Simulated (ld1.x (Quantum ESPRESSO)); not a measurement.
# Yb: generating and testing a PAW potential

Do these settings give a usable potential? It is generated, then checked for transferability, scattering, ghosts and hardness.

The numbers are computed with ld1.x (Quantum ESPRESSO) 7.5 (PBE, scalar-relativistic, spin-unpolarised reference atom).

## 1. The atom and the settings

The settings as typed:

| Quantity | Value |
| --- | --- |
| element | ytterbium (Yb, Z = 70) |
| type | PAW |
| frozen core | [Kr] 4d10 |
| valence charge | 24 |
| reference configuration | 4f14 5s2 5p6 5d0 6s2 6p0 |
| partial waves | 5s (bound): rcut 1.55, rcutus 2.05 bohr; 6s (bound): rcut 1.55, rcutus 2.05 bohr; 5p (bound): rcut 1.95, rcutus 2.15 bohr; 6p (bound, empty): rcut 1.95, rcutus 2.15 bohr; 5d (bound, empty): rcut 2.15, rcutus 2.55 bohr; 5d channel at 1.3 Ry: rcut 2.15, rcutus 2.55 bohr; 4f (bound): rcut 0.75, rcutus 0.95 bohr; 4f channel at 0.1 Ry: rcut 0.75, rcutus 0.95 bohr |
| local potential | all-electron potential smoothed inside 2.40 bohr (lloc = -2) |
| core correction | Bessel-smoothed model core inside 0.85 bohr |
| augmentation charge | PSQ, inside the norm-conserving radii |

An earlier all-electron run gives the scale for the radii.

All-electron outer shells of the reference configuration (PBE, scalar-relativistic, ld1.x):

```csv
shell,level (eV),outermost node (bohr),outermost maximum (bohr)
4p,-338.25,0.26,0.48
4d,-177.93,0.24,0.49
5s,-54.92,0.58,1.07
5p,-27.42,0.62,1.24
6s,-3.92,1.47,3.28
4f,-3.01,–,0.49
6p,-1.11,1.81,4.66
5d,-0.67,0.70,2.12
```

## 2. Generating the potential

Input file Yb.in:

```
 &input
   title='Yb', zed=70., rel=1, dft='PBE', iswitch=3,
   config='[Xe] 4f14 5d0 6s2 6p0',
   nld=4, rlderiv=2.75, eminld=-6.0, emaxld=5.0, deld=0.02
 /
 &inputp
   pseudotype=3, lpaw=.true., tm=.true., lloc=-2, rcloc=2.40,
   nlcc=.true., new_core_ps=.true., rcore=0.85,
   which_augfun='PSQ', rmatch_augfun_nc=.true.,
   file_pseudopw='Yb.UPF', file_wfcaegen='ae.wfc', file_wfcncgen='nc.wfc', file_beta='beta', file_chi='chi', file_wfcusgen='us.wfc'
 /
8
5S  1  0   2.00   0.00  1.55  2.05  0.0
6S  2  0   2.00   0.00  1.55  2.05  0.0
5P  2  1   6.00   0.00  1.95  2.15  0.0
6P  3  1   0.00   0.00  1.95  2.15  0.0
5D  3  2   0.00   0.00  2.15  2.55  0.0
5D  3  2   0.00   1.30  2.15  2.55  0.0
4F  4  3  14.00   0.00  0.75  0.95  0.0
4F  4  3   0.00   0.10  0.75  0.95  0.0
 &test
   configts(1)='4f14 5s2 5p6 5d0 6s2 6p0'
 /
```

Started as:

```
$ ld1.x < Yb.in > Yb.out
```

What the program wrote to Yb.out (without the banner and most projector matrices):

```text
     Program LD1 v.7.5
     --------------------------- All-electron run ----------------------------

     Yb
     scalar relativistic calculation

     atomic number is 70.00
     dft =PBE   lsd =0 sic =0 latt =0  beta=0.20 tr2=1.0E-14
     Exchange-correlation= PBE
                           (   1   4   3   4   0   0   0)
     mesh =1269 r(mesh) =  99.63413 a.u. xmin = -7.00 dx = 0.01250
     1 Ry =  13.60569312 eV, c = 137.03599908

     n l     nl                  e(Ry)          e(Ha)          e(eV)
     1 0     1S 1( 2.00)     -4501.4844     -2250.7422    -61245.8154
     2 0     2S 1( 2.00)      -762.6556      -381.3278    -10376.4579
     2 1     2P 1( 6.00)      -672.0889      -336.0445     -9144.2359
     3 0     3S 1( 2.00)      -171.9014       -85.9507     -2338.8370
     3 1     3P 1( 6.00)      -144.6057       -72.3028     -1967.4603
     4 0     4S 1( 2.00)       -33.8182       -16.9091      -460.1197
     4 1     4P 1( 6.00)       -24.8609       -12.4305      -338.2503
     3 2     3D 1(10.00)      -111.3992       -55.6996     -1515.6638
     5 0     5S 1( 2.00)        -4.0368        -2.0184       -54.9231
     5 1     5P 1( 6.00)        -2.0154        -1.0077       -27.4211
     4 2     4D 1(10.00)       -13.0777        -6.5388      -177.9311
     4 3     4F 1(14.00)        -0.2214        -0.1107        -3.0118
     5 2     5D 1( 0.00)        -0.0489        -0.0245        -0.6658
     6 0     6S 1( 2.00)        -0.2880        -0.1440        -3.9184
     6 1     6P 1( 0.00)        -0.0813        -0.0406        -1.1057

     final scf error:  2.3E-15 reached in  38 iterations

     Etot =  -28119.618122 Ry,  -14059.809061 Ha, -382586.894903 eV

     Ekin =   30648.268580 Ry,   15324.134290 Ha,  416990.937056 eV
     Encl =  -69224.606105 Ry,  -34612.303052 Ha, -941848.747218 eV
     Eh   =   11042.278697 Ry,    5521.139348 Ha,  150237.855324 eV
     Exc  =    -585.559294 Ry,    -292.779647 Ha,   -7966.940066 eV

     normalization and overlap integrals

     s(1S/1S) =  1.000000  <r> =   0.0197  <r2> =    0.0005  r(max) =   0.0123
     s(2S/2S) =  1.000000  <r> =   0.0833  <r2> =    0.0082  r(max) =   0.0708
     s(2P/2P) =  1.000000  <r> =   0.0741  <r2> =    0.0067  r(max) =   0.0572
     s(3S/3S) =  1.000000  <r> =   0.2167  <r2> =    0.0537  r(max) =   0.1997
     s(3P/3P) =  1.000000  <r> =   0.2162  <r2> =    0.0542  r(max) =   0.1972
     s(4S/4S) =  1.000000  <r> =   0.4879  <r2> =    0.2688  r(max) =   0.4557
     s(4P/4P) =  1.000000  <r> =   0.5182  <r2> =    0.3057  r(max) =   0.4790
     s(3D/3D) =  1.000000  <r> =   0.1961  <r2> =    0.0451  r(max) =   0.1595
     s(5S/5S) =  1.000000  <r> =   1.2082  <r2> =    1.6466  r(max) =   1.0661
     s(5P/5P) =  1.000000  <r> =   1.4508  <r2> =    2.4071  r(max) =   1.2386
     s(4D/4D) =  1.000000  <r> =   0.5600  <r2> =    0.3644  r(max) =   0.4912
     s(4F/4F) =  1.000001  <r> =   0.7913  <r2> =    0.8865  r(max) =   0.4851
     s(5D/5D) =  1.000000  <r> =   3.9147  <r2> =   20.6167  r(max) =   2.1202
     s(6S/6S) =  1.000000  <r> =   3.9257  <r2> =   17.6385  r(max) =   3.2838
     s(6P/6P) =  1.000000  <r> =   5.8547  <r2> =   39.8916  r(max) =   4.6600

     ------------------------ End of All-electron run ------------------------

     --------------------- Generating PAW atomic setup --------------------

      Generating local potential from pseudized AE potential:
      Matching radius rcloc =   2.4000
      Enforcing V''(0)=0 (lloc=-2)

      Local pseudo, rcloc= 2.402 Estimated cut-off energy=     5.59 Ry

      Computing core charge for nlcc:

       r > 0.85 : true rho core
      Core charge pseudized with two Bessel functions
      Integrated core pseudo-charge :  20.71
      Wfc-us  5S rcutus= 2.068  Estimated cut-off energy=    13.05 Ry
      Wfc-us  6S rcutus= 2.068  Estimated cut-off energy=    26.48 Ry
      Wfc-us  5P rcutus= 2.174  Estimated cut-off energy=    17.81 Ry
      Wfc-us  6P rcutus= 2.174  Estimated cut-off energy=    32.20 Ry
      Wfc-us  5D rcutus= 2.526  Estimated cut-off energy=    17.51 Ry
      Wfc-us  5D rcutus= 2.526  Estimated cut-off energy=    26.48 Ry
      Wfc-us  4F rcutus= 0.953  Estimated cut-off energy=   173.44 Ry
      Wfc-us  4F rcutus= 0.953  Estimated cut-off energy=   175.54 Ry

     Required augmentation: PSQ   radius:    2.550000

     Q pseudized with Bessel functions
     Expected ecutrho=    1012.1315 due to l1=  3   l2=  3

     Estimated PAW energy =-1011.418053 Ryd

     The PAW screened D coefficients
    -2.25916    -0.26415     0.00000     0.00000     0.00000     0.00000
     0.00000     0.00000
    -0.26415    -0.33659     0.00000     0.00000     0.00000     0.00000
     0.00000     0.00000
     0.00000     0.00000    -2.05377    -0.42473     0.00000     0.00000
     0.00000     0.00000
     0.00000     0.00000    -0.42473    -0.19205     0.00000     0.00000
     0.00000     0.00000
     0.00000     0.00000     0.00000     0.00000    -0.21344    -0.24609
     0.00000     0.00000
     0.00000     0.00000     0.00000     0.00000    -0.24609    -0.31783
     0.00000     0.00000
     0.00000     0.00000     0.00000     0.00000     0.00000     0.00000
   -13.14669    -7.43917
     0.00000     0.00000     0.00000     0.00000     0.00000     0.00000
    -7.43917    -4.23024

     The PAW descreened D coefficients (US)
    -4.09084    -1.25674     0.00000     0.00000     0.00000     0.00000
     0.00000     0.00000
    -1.25674    -3.41764     0.00000     0.00000     0.00000     0.00000
     0.00000     0.00000
     0.00000     0.00000    -1.50480    -0.63499     0.00000     0.00000
     0.00000     0.00000
     0.00000     0.00000    -0.63499    -0.42900     0.00000     0.00000
     0.00000     0.00000
     0.00000     0.00000     0.00000     0.00000    -0.02989    -0.04708
     0.00000     0.00000
     0.00000     0.00000     0.00000     0.00000    -0.04708    -0.13975
     0.00000     0.00000
     0.00000     0.00000     0.00000     0.00000     0.00000     0.00000
   -12.34089    -6.95950
     0.00000     0.00000     0.00000     0.00000     0.00000     0.00000
    -6.95950    -3.94474

     ------------------- End of pseudopotential generation -------------------

     [... the all-electron block is printed once more ...]


     Computing logarithmic derivative in   2.73950
     Computing logarithmic derivative in   2.73950
     Computing the partial wave expansion
     R is outside the sphere for l=    0 j= 0.00
     R is outside the sphere for l=    0 j= 0.00
     R is outside the sphere for l=    1 j= 0.00
     R is outside the sphere for l=    1 j= 0.00
     R is outside the sphere for l=    2 j= 0.00
     R is outside the sphere for l=    2 j= 0.00
     R is outside the sphere for l=    3 j= 0.00
     R is outside the sphere for l=    3 j= 0.00

     ---------------------- Testing the pseudopotential ----------------------

     Yb
     scalar relativistic calculation

     atomic number is 70.00   valence charge is 24.00
     dft = SLA  PW   PBX  PBC   lsd =0 sic =0 latt =0  beta=0.20 tr2=1.0E-14
     mesh =1269 r(mesh) =  99.63413 xmin = -7.00 dx = 0.01250

     n l     nl             e AE (Ry)        e PS (Ry)    De AE-PS (Ry)
     4 3     4F   1(14.00)       -0.22136       -0.22167        0.00031
     1 0     5S   1( 2.00)       -4.03678       -4.03704        0.00027
     2 1     5P   1( 6.00)       -2.01541       -2.01565        0.00023
     3 2     5D   1( 0.00)       -0.04894       -0.04904        0.00011
     2 0     6S   1( 2.00)       -0.28800       -0.28811        0.00011
     3 1     6P   1( 0.00)       -0.08127       -0.08133        0.00006

     eps = 6.2E-15  iter = 19

     Etot =  -28119.618122 Ry,  -14059.809061 Ha, -382586.894903 eV
     Etotps = -1011.418094 Ry,    -505.709047 Ha,  -13761.044202 eV

     Ekin =     892.298847 Ry,     446.149424 Ha,   12140.344289 eV
     Encl =   -1797.784831 Ry,    -898.892416 Ha,  -24460.108717 eV
     Ehrt =     479.626749 Ry,     239.813375 Ha,    6525.654361 eV
     Ecxc =    -585.558859 Ry,    -292.779429 Ha,   -7966.934135 eV
     (Ecc =     -75.062955 Ry,     -37.531478 Ha,   -1021.283535 eV)

     ---------------------- End of pseudopotential test ----------------------
```

It took 2.4 s on 1 thread of Neoverse-V2, shared host. (Generation and the later configuration tests together.)

Partial waves on a coarse radial grid (AE all-electron, PS pseudo):

| r (bohr) | 4f AE | 4f PS |
| --- | --- | --- |
| 0.128 | 0.2187 | 0.0069 |
| 0.255 | 0.7647 | 0.0905 |
| 0.382 | 1.0872 | 0.3316 |
| 0.510 | 1.1460 | 0.6673 |
| 0.638 | 1.0681 | 0.9032 |
| 0.765 | 0.9462 | 0.9274 |
| 0.893 | 0.8196 | 0.8199 |
| 1.020 | 0.7051 | 0.7051 |
| 1.148 | 0.6049 | 0.6049 |
| 1.275 | 0.5201 | 0.5201 |
| 1.402 | 0.4484 | 0.4484 |
| 1.530 | 0.3875 | 0.3875 |
| 1.658 | 0.3361 | 0.3361 |
| 1.785 | 0.2930 | 0.2930 |
| 1.912 | 0.2565 | 0.2565 |
| 2.040 | 0.2252 | 0.2252 |
| 2.168 | 0.1986 | 0.1986 |
| 2.295 | 0.1759 | 0.1759 |
| 2.422 | 0.1564 | 0.1564 |
| 2.550 | 0.1395 | 0.1395 |
| 2.678 | 0.1248 | 0.1248 |
| 2.805 | 0.1122 | 0.1122 |
| 2.932 | 0.1011 | 0.1011 |
| 3.060 | 0.0914 | 0.0914 |
| 3.188 | 0.0828 | 0.0828 |
| 3.315 | 0.0753 | 0.0753 |

(Continued in part 2 of 2.)
